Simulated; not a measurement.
# Monolayer PtSeS (1T type, a generated structure): what a tunnelling microscope would see, part 2 of 3

Aim: relax monolayer PtSeS (1T type, a generated structure), then simulate its STM images at several biases.

DFT PBE+D3(BJ), scalar-relativistic, plane waves, PAW. Earlier steps stand in the parts before.

### Step 4. Relaxing the atoms

input.yaml reads:

```yaml
crystal:
  lattice:
    - [3.6215786693, 0.0, 0.0]
    - [-1.8107893347, 3.1363791294, 0.0]
    - [0.0, 0.0, 22.5748509328]
  atoms:
    - { symbol: Pt, position: [0.0, 0.0, 0.5030036373] }
    - { symbol: S, position: [0.3333333333, 0.6666666667, 0.5570291901] }
    - { symbol: Se, position: [0.6666666667, 0.3333333333, 0.4429708099] }
basis:
  ecutwfc: 420.0
  fft_grid_basis: typed
kpoints:
  mp_grid: { grid: [9, 9, 1] }
hamiltonian:
  xc: pbe
  dispersion: d3bj
  pseudopotentials: { kind: paw }
scf:
  occupations: { method: gaussian, width: 0.05 }
output:
  forces: true
  eigenvalues: true
efield:
  axis: 3
  dipole_correction: true
  ramp_width: 0.04
relax:
  adjacent_minimum: "off"
  f_tol: 0.04
  max_steps: 40
```

Started as:

```sh
$ dft run input.yaml --threads 1 --pin off --max-ram 2211MiB --backend cpu --events-out ev --progress --plain --runs-dir out
```

The program printed:

```text
Warning: RAYON_NUM_THREADS=1 ignored (pool sized by the plan → 1); use --threads N
Engine: dft, aarch64-unknown-linux-gnu
Pseudopotentials: kind: paw
Pseudopotential: Pt, paw, valence charge 18, recommended cutoff 420 eV (normal), Pt.paw
Pseudopotential: S, paw, valence charge 6, recommended cutoff 420 eV (normal), S.paw
Pseudopotential: Se, paw, valence charge 16, recommended cutoff 420 eV (normal), Se.paw
Functional definition: PBE
  parameter kappa = 0.804
  parameter beta = 0.06672455060314922
  exchange = pbe_x(kappa = kappa, mu = beta*pi^2/3)
  correlation = pbe_c(beta = beta)
Crystal: 3 atoms, lattice volume = 256.420 Å³
Basis set: ecut = 420 eV, 4935 PW (Γ), exchange–correlation on 50×50×320 points (8 copies of the dense FFT grid, shifted against one another)
Bands: 24, of which v1, the nominal top of the filled ones, is band 20 counted from 1 (19 counted from 0)
Symmetry: 6 space group operations
Space group: P3m1 (ITA 156), of the structure as read, at distance tolerance 6.4e-5 Å
k-points: 12 of 81 (time reversal used)
Non-local potential: Pt, projectors of the file, l = 0: 3, l = 1: 2, l = 2: 2, l = 3: 1
Non-local potential: S, projectors of the file, l = 0: 2, l = 1: 2, l = 2: 2
Non-local potential: Se, projectors of the file, l = 0: 2, l = 1: 2, l = 2: 3, l = 3: 1
PAW form: soft (Blöchl's): semilocal exchange-correlation on the pseudo side does not see the compensation charge
PAW one-centre angular grid: Pt, 590 points (default); XC on 64 Gauss nodes
PAW one-centre angular grid: S, 110 points (default); XC on 64 Gauss nodes
PAW one-centre angular grid: Se, 590 points (default); XC on 64 Gauss nodes
Initial density: superposition of atomic densities (neutral atoms: chi_scale 0, normalization atom), corrected by the library's trained network
Initial wavefunctions: pseudopotential atomic-orbital guess
Functional: x = pbe(κ = 0.804, μ = 0.2195149727645171), c = pbe(β = 0.06672455060314922)
SCF iter   1: F=—  HF=-18896.104072 eV  |F-HF|=—  |Δ(HF+E_count)|=         —  Δρ=1.42e-3  dr2=3.72e-3  ethr=1.77e-3  p=-0.044 e·Å  D=-3.09e-2 V/Å  ΔV_dip=0.70 eV  dr2_dipole=7.76e-5  V_vac-E_F(+/−)=5.57/4.88 eV  ⟨swp⟩=7.8  Hψ=1476  notcnv=0
efield: sawtooth ramp at fractional position 0.9800 (placed from the atoms, in the widest stretch of the axis that holds none; the zero of the levels goes with the place), width 0.0400; the density the first Hamiltonian is built on has a dipole p = -0.044 e·Å; the dipole correction subtracts the counter field D = -3.09e-2 V/Å, which shifts the + side's vacuum level by +0.70 eV against the − side's; the planar-averaged density in the ramp window peaks in size at 6.2e-6 e/Å³
preconditioner: auto → none  [insulator: Δε(μ)=1.546 eV  Ē_g=8.990 eV  σ=0.050 eV  W_gap=1.00  n_scr=14 (ndim 8)  ℏωp=10.9 eV  f_vac=0.732  D(μ)=0.00/eV (n_scr^D=0)  ε∞_Penn≈2.5]
SCF iter   2: F=—  HF=-18896.109315 eV  |F-HF|=—  |Δ(HF+E_count)|=   5.24e-3  Δρ=1.03e-3  dr2=9.96e-3  ethr=9.30e-6  p=-0.051 e·Å  D=-3.61e-2 V/Å  ΔV_dip=0.82 eV  dr2_dipole=1.15e-3  V_vac-E_F(+/−)=5.65/4.84 eV  ⟨swp⟩=3.1  Hψ=753  notcnv=0
SCF iter   3: F=—  HF=-18896.109929 eV  |F-HF|=—  |Δ(HF+E_count)|=   6.14e-4  Δρ=9.88e-4  dr2=1.86e-2  ethr=9.30e-6  p=-0.038 e·Å  D=-2.69e-2 V/Å  ΔV_dip=0.61 eV  dr2_dipole=3.59e-3  V_vac-E_F(+/−)=5.52/4.91 eV  ⟨swp⟩=2.4  Hψ=477  notcnv=0
SCF iter   4: F=—  HF=-18896.108794 eV  |F-HF|=—  |Δ(HF+E_count)|=   1.13e-3  Δρ=6.82e-4  dr2=6.28e-3  ethr=9.30e-6  p=-0.042 e·Å  D=-2.94e-2 V/Å  ΔV_dip=0.66 eV  dr2_dipole=1.15e-3  V_vac-E_F(+/−)=5.54/4.88 eV  ⟨swp⟩=1.2  Hψ=311  notcnv=0
SCF iter   5: F=—  HF=-18896.108341 eV  |F-HF|=—  |Δ(HF+E_count)|=   4.52e-4  Δρ=1.79e-4  dr2=1.68e-4  ethr=9.30e-6  p=-0.046 e·Å  D=-3.23e-2 V/Å  ΔV_dip=0.73 eV  dr2_dipole=2.52e-5  V_vac-E_F(+/−)=5.56/4.83 eV  ⟨swp⟩=1.6  Hψ=330  notcnv=0
SCF iter   6: F=-18896.108382 eV  HF=-18896.108371 eV  |F-HF|=1.05e-5  |Δ(HF+E_count)|=   2.99e-5  Δρ=6.73e-5  dr2=4.44e-6  ethr=1.00e-7  p=-0.046 e·Å  D=-3.27e-2 V/Å  ΔV_dip=0.74 eV  dr2_dipole=3.03e-9  V_vac-E_F(+/−)=5.57/4.83 eV  ⟨swp⟩=9.1  Hψ=1462  notcnv=0
SCF 1 converged in 6 iterations: F = -18896.108382 eV  dr2 = 4.44e-6
relax step   1: F+E_penalty+E_count = -18896.10838182 eV  Δ(F+E_penalty+E_count) = +0.000e0 eV  max|allowed force component| = 1.276e-2 eV/Å  Δτ_max = 0.0000 Å  (6 SCF iters, dr2 threshold 4.00e-5 eV, accepted)
Initial density: handed on by an earlier stage of this run
Initial wavefunctions: those handed on with the density
iter 1 solved again at ethr=1.11e-8 eV; its pass at ethr=3.10e-3 eV (dr2=4.44e-6 eV) is discarded
SCF iter   1: F=—  HF=-18896.108334 eV  |F-HF|=—  |Δ(HF+E_count)|=         —  Δρ=6.73e-5  dr2=4.44e-6  ethr=1.11e-8  p=-0.046 e·Å  D=-3.27e-2 V/Å  ΔV_dip=0.74 eV  dr2_dipole=3.51e-9  V_vac-E_F(+/−)=5.57/4.83 eV  ⟨swp⟩=1.0  Hψ=864  notcnv=0
efield: sawtooth ramp at fractional position 0.9800 (handed on by an earlier solve), width 0.0400; the density the first Hamiltonian is built on has a dipole p = -0.046 e·Å; the dipole correction subtracts the counter field D = -3.27e-2 V/Å, which shifts the + side's vacuum level by +0.74 eV against the − side's; the planar-averaged density in the ramp window peaks in size at 7.3e-6 e/Å³
preconditioner: auto → none  [insulator: Δε(μ)=1.539 eV  Ē_g=8.987 eV  σ=0.050 eV  W_gap=1.00  n_scr=14 (ndim 8)  ℏωp=10.9 eV  f_vac=0.732  D(μ)=0.00/eV (n_scr^D=0)  ε∞_Penn≈2.5]
SCF iter   2: F=—  HF=-18896.108379 eV  |F-HF|=—  |Δ(HF+E_count)|=   4.48e-5  Δρ=3.45e-5  dr2=9.96e-7  ethr=1.11e-8  p=-0.046 e·Å  D=-3.28e-2 V/Å  ΔV_dip=0.74 eV  dr2_dipole=8.34e-10  V_vac-E_F(+/−)=5.57/4.83 eV  ⟨swp⟩=2.0  Hψ=398  notcnv=0
SCF iter   3: F=—  HF=-18896.108383 eV  |F-HF|=—  |Δ(HF+E_count)|=   3.92e-6  Δρ=2.11e-5  dr2=2.23e-6  ethr=2.49e-9  p=-0.046 e·Å  D=-3.28e-2 V/Å  ΔV_dip=0.74 eV  dr2_dipole=1.53e-10  V_vac-E_F(+/−)=5.57/4.83 eV  ⟨swp⟩=2.4  Hψ=432  notcnv=0
SCF iter   4: F=—  HF=-18896.108383 eV  |F-HF|=—  |Δ(HF+E_count)|=   1.67e-7  Δρ=6.60e-6  dr2=1.35e-7  ethr=2.49e-9  p=-0.046 e·Å  D=-3.28e-2 V/Å  ΔV_dip=0.74 eV  dr2_dipole=3.32e-9  V_vac-E_F(+/−)=5.57/4.83 eV  ⟨swp⟩=2.1  Hψ=406  notcnv=0
SCF iter   5: F=—  HF=-18896.108383 eV  |F-HF|=—  |Δ(HF+E_count)|=   1.26e-7  Δρ=3.17e-6  dr2=1.98e-7  ethr=2.50e-10  p=-0.046 e·Å  D=-3.28e-2 V/Å  ΔV_dip=0.74 eV  dr2_dipole=3.77e-8  V_vac-E_F(+/−)=5.57/4.83 eV  ⟨swp⟩=7.7  Hψ=1184  notcnv=0
SCF iter   6: F=-18896.108383 eV  HF=-18896.108383 eV  |F-HF|=2.15e-9  |Δ(HF+E_count)|=   1.05e-8  Δρ=1.10e-6  dr2=1.57e-9  ethr=2.50e-10  p=-0.046 e·Å  D=-3.28e-2 V/Å  ΔV_dip=0.74 eV  dr2_dipole=5.80e-13  V_vac-E_F(+/−)=5.57/4.83 eV  ⟨swp⟩=3.0  Hψ=1006  notcnv=0
SCF 2 converged in 6 iterations: F = -18896.108383 eV  dr2 = 1.57e-9
relax step   2: F+E_penalty+E_count = -18896.10838276 eV  Δ(F+E_penalty+E_count) = -9.338e-7 eV  max|allowed force component| = 1.309e-2 eV/Å  Δτ_max = 0.0000 Å  (6 SCF iters, accepted)
SCF converged after 6 iterations
Free energy (F): -18896.108383 eV
Harris-Foulkes:  -18896.108383 eV  (|F-HF|=2.15e-9)
Internal energy: -18896.108383 eV  (E = F + TS)
E sigma→0 (E₀):  -18896.108383 eV
Fermi energy:    -1.316696 eV
Dipole field:    D = -0.032790 V/Å  (p = -0.046466 e·Å, saw-weighted, corrected)
Work function:   Φ+ = 5.5667 eV   Φ− = 4.8265 eV
Levels:          The Fermi level and band energies are counted from a zero that moves with the ramp; work functions are not
--- Per-component energies (eV) ---
  E_band       = -1174.702364
  E_kinetic    = 861.329553
  E_local      = -38523.331895  (includes V_loc(G=0)·N_el)
  E_nonlocal   = -367.982416
  E_hartree    = 18709.296699
  E_xc         = -462.658954
  E_vxc        = -487.847956  (∫ρ·V_xc dr)
  E_paw        = -11965.658014  (= ΣΔE_a)
  E_vpaw       = -75.082917  (= ΣTr[D̂ρ^β])
  E_aug_tail   = -0.000394  (compensation charges beyond the density's cutoff)
  E_efield     = 0.000762  (sawtooth field / dipole correction)
  E_vefield    = -0.380607  (∫n·V_field dr)
  E_ewald      = 12853.759656
  E_disp       = -0.863381  (pairwise vdW)
  E_smearing   = -0.000000  (= −TS)
  E_closure    = 0.000000  (closes the sum)
  Σ components = -18896.108383   (vs F -18896.108383, Δ=0.00e0)
--- Forces (eV/Å), atoms counted from 1 ---
  atom   1  Pt     0.00000000    -0.00000000    -0.00080732
  atom   2  S      0.00000000    -0.00000000    -0.01227785
  atom   3  Se    -0.00000000     0.00000000     0.01309275
  max |Σ_I F_I| component: 7.58e-6 eV/Å
--- Band table (eV; the first three rows and the last of 12) ---
  k-point 0: bands = ["-100.5980", "-54.8179", "-54.8179", "-54.7574", "-49.4663", "-49.4663", "-49.4320", "-49.4320", "-49.4185", "-16.1736", "-14.1600", "-7.4064", "-7.4064", "-7.3003", "-4.9799", "-4.9799", "-3.3212", "-2.6974", "-2.1988", "-2.1988", "0.9975", "0.9975", "2.6771", "3.5403"]
  k-point 1: bands = ["-100.5980", "-54.8198", "-54.8184", "-54.7572", "-49.4663", "-49.4662", "-49.4320", "-49.4319", "-49.4184", "-16.0310", "-14.1742", "-7.4403", "-7.3205", "-7.1402", "-5.1954", "-5.0823", "-3.6793", "-2.6448", "-2.1721", "-2.1061", "0.2534", "0.8072", "3.0100", "3.8288"]
  k-point 2: bands = ["-100.5979", "-54.8244", "-54.8197", "-54.7567", "-49.4664", "-49.4660", "-49.4321", "-49.4318", "-49.4183", "-15.6378", "-14.2115", "-7.4181", "-7.1191", "-6.7907", "-5.9213", "-5.2202", "-4.1933", "-2.5770", "-2.3358", "-2.2047", "-0.5475", "0.5767", "3.6580", "4.1207"]
  k-point 11: bands = ["-100.5977", "-54.8295", "-54.8286", "-54.7556", "-49.4662", "-49.4657", "-49.4323", "-49.4316", "-49.4180", "-14.5179", "-14.1783", "-7.4276", "-7.2131", "-7.0666", "-5.6935", "-5.4403", "-4.7532", "-4.2677", "-3.0870", "-2.8232", "-0.4100", "0.0887", "4.2712", "6.2991"]
--- Relaxed structure (2 steps of the walk, 2 accepted, 0 SCFs on fresh bases) ---
  F+E_penalty+E_count = -18896.10838276 eV   max|allowed force component| = 1.309e-2 eV/Å
  atoms:
    - { symbol: Pt, position: [0.0, 0.0, 0.5030036373] }
    - { symbol: S, position: [0.3333333333333333, 0.6666666666666666, 0.5570291900999998] }
    - { symbol: Se, position: [0.6666666666666665, 0.3333333333333333, 0.44297080989999993] }
```

Wall time 12 s (1 thread of Arm Neoverse V2, shared host); peak memory 0.43 GiB.

Relaxation path:

```
step  E - E(step 1) (eV/cell)  largest force component (eV/Å)
   1                   0.0000                          0.0128
   2                   0.0000                          0.0131
```

Step 1 is the start.

Read from this run: gap on the mesh 1.54 eV; dipole along +c -0.046 e·Å per cell.

### Step 5. Densities by energy window

The windows are in eV from the zero of bias; a denser mesh resolves them.

Changes to input.yaml since step 4:

```diff
@@ -13,3 +13,3 @@
 kpoints:
-  mp_grid: { grid: [9, 9, 1] }
+  mp_grid: { grid: [33, 33, 1] }
 hamiltonian:
@@ -23,2 +23,16 @@
   eigenvalues: true
+  band_densities:
+    - { e_range: [-2.75, -1.95] }
+    - { e_range: [-1.95, -1.35] }
+    - { e_range: [-1.35, -1.0] }
+    - { e_range: [-1.0, 0.0] }
+    - { e_range: [0.0, 1.0] }
+    - { e_range: [1.0, 1.35] }
+    - { e_range: [1.35, 1.95] }
+    - { e_range: [1.95, 2.55] }
+  band_residual_tolerance: 1.0e-05
+  write_potential: true
+  elf: true
+  write_density: true
+  volumetric_format: npy
 efield:
@@ -27,5 +41,7 @@
   ramp_width: 0.04
-relax:
-  adjacent_minimum: "off"
-  f_tol: 0.04
-  max_steps: 40
+checkpoint:
+  read: start.run
+  write: ck
+  compress: false
+  write_wavefunctions: false
+  write_every: 100000
```

Started as:

```sh
$ dft run input.yaml --threads 1 --pin off --max-ram 2211MiB --backend cpu --events-out ev --progress --plain --runs-dir out
```

The program printed, cut to the lines that bear on the results:

```text
Warning: RAYON_NUM_THREADS=1 ignored (pool sized by the plan → 1); use --threads N
[...]
Pseudopotentials: kind: paw
Pseudopotential: Pt, paw, valence charge 18, recommended cutoff 420 eV (normal), Pt.paw
Pseudopotential: S, paw, valence charge 6, recommended cutoff 420 eV (normal), S.paw
Pseudopotential: Se, paw, valence charge 16, recommended cutoff 420 eV (normal), Se.paw
Functional definition: PBE
[...]
Crystal: 3 atoms, lattice volume = 256.420 Å³
Basis set: ecut = 420 eV, 4935 PW (Γ), exchange–correlation on 50×50×320 points (8 copies of the dense FFT grid, shifted against one another)
[...]
WARN: The output density's exchange-correlation potential varies sharply where the density is thin. Do not read a vacuum level from v_tot or v_xc, or from such a field of the output density. On a cell that repeats whose density bears no net charge and no dipole along the vacuum's axis use [...]
  e_range: [-2.75, -1.95]                       1.808999             2.5e-9           0
  e_range: [-1.95, -1.35]                       1.463728             3.5e-9           0
  e_range: [-1.35, -1]                          1.267218             3.5e-9           0
  e_range: [-1, 0]                              1.072544             3.2e-9           0
  e_range: [0, 1]                               0.686869             1.9e-6           0
  e_range: [1, 1.35]                            0.848485             1.7e-6           0
  e_range: [1.35, 1.95]                         2.130395             1.8e-6           0
  e_range: [1.95, 2.55]                         0.334252             1.6e-6           0
```

Wall time 1.8 min (1 thread of Arm Neoverse V2, shared host); peak memory 0.88 GiB.

Read from this run: gap on the mesh 1.54 eV; dipole along +c -0.047 e·Å per cell.

band_densities.tsv:

```
# window	n_electrons	max_residual_ev	n_cut_levels
# fermi_ev = -1.317995
# range_zeros_ev = -1.317995
# range_zeros_ev: from where a range's energies are measured, in spin up and in spin down where the run solves two channels
e_range_-2.75_-1.95	1.808999	2.462e-9	0
e_range_-1.95_-1.35	1.463728	3.481e-9	0
e_range_-1.35_-1	1.267218	3.491e-9	0
e_range_-1_0	1.072544	3.180e-9	0
e_range_0_1	0.686869	1.924e-6	0
e_range_1_1.35	0.848485	1.744e-6	0
e_range_1.35_1.95	2.130395	1.783e-6	0
e_range_1.95_2.55	0.334252	1.613e-6	0
```

(Part 2 of 3 ends here.)
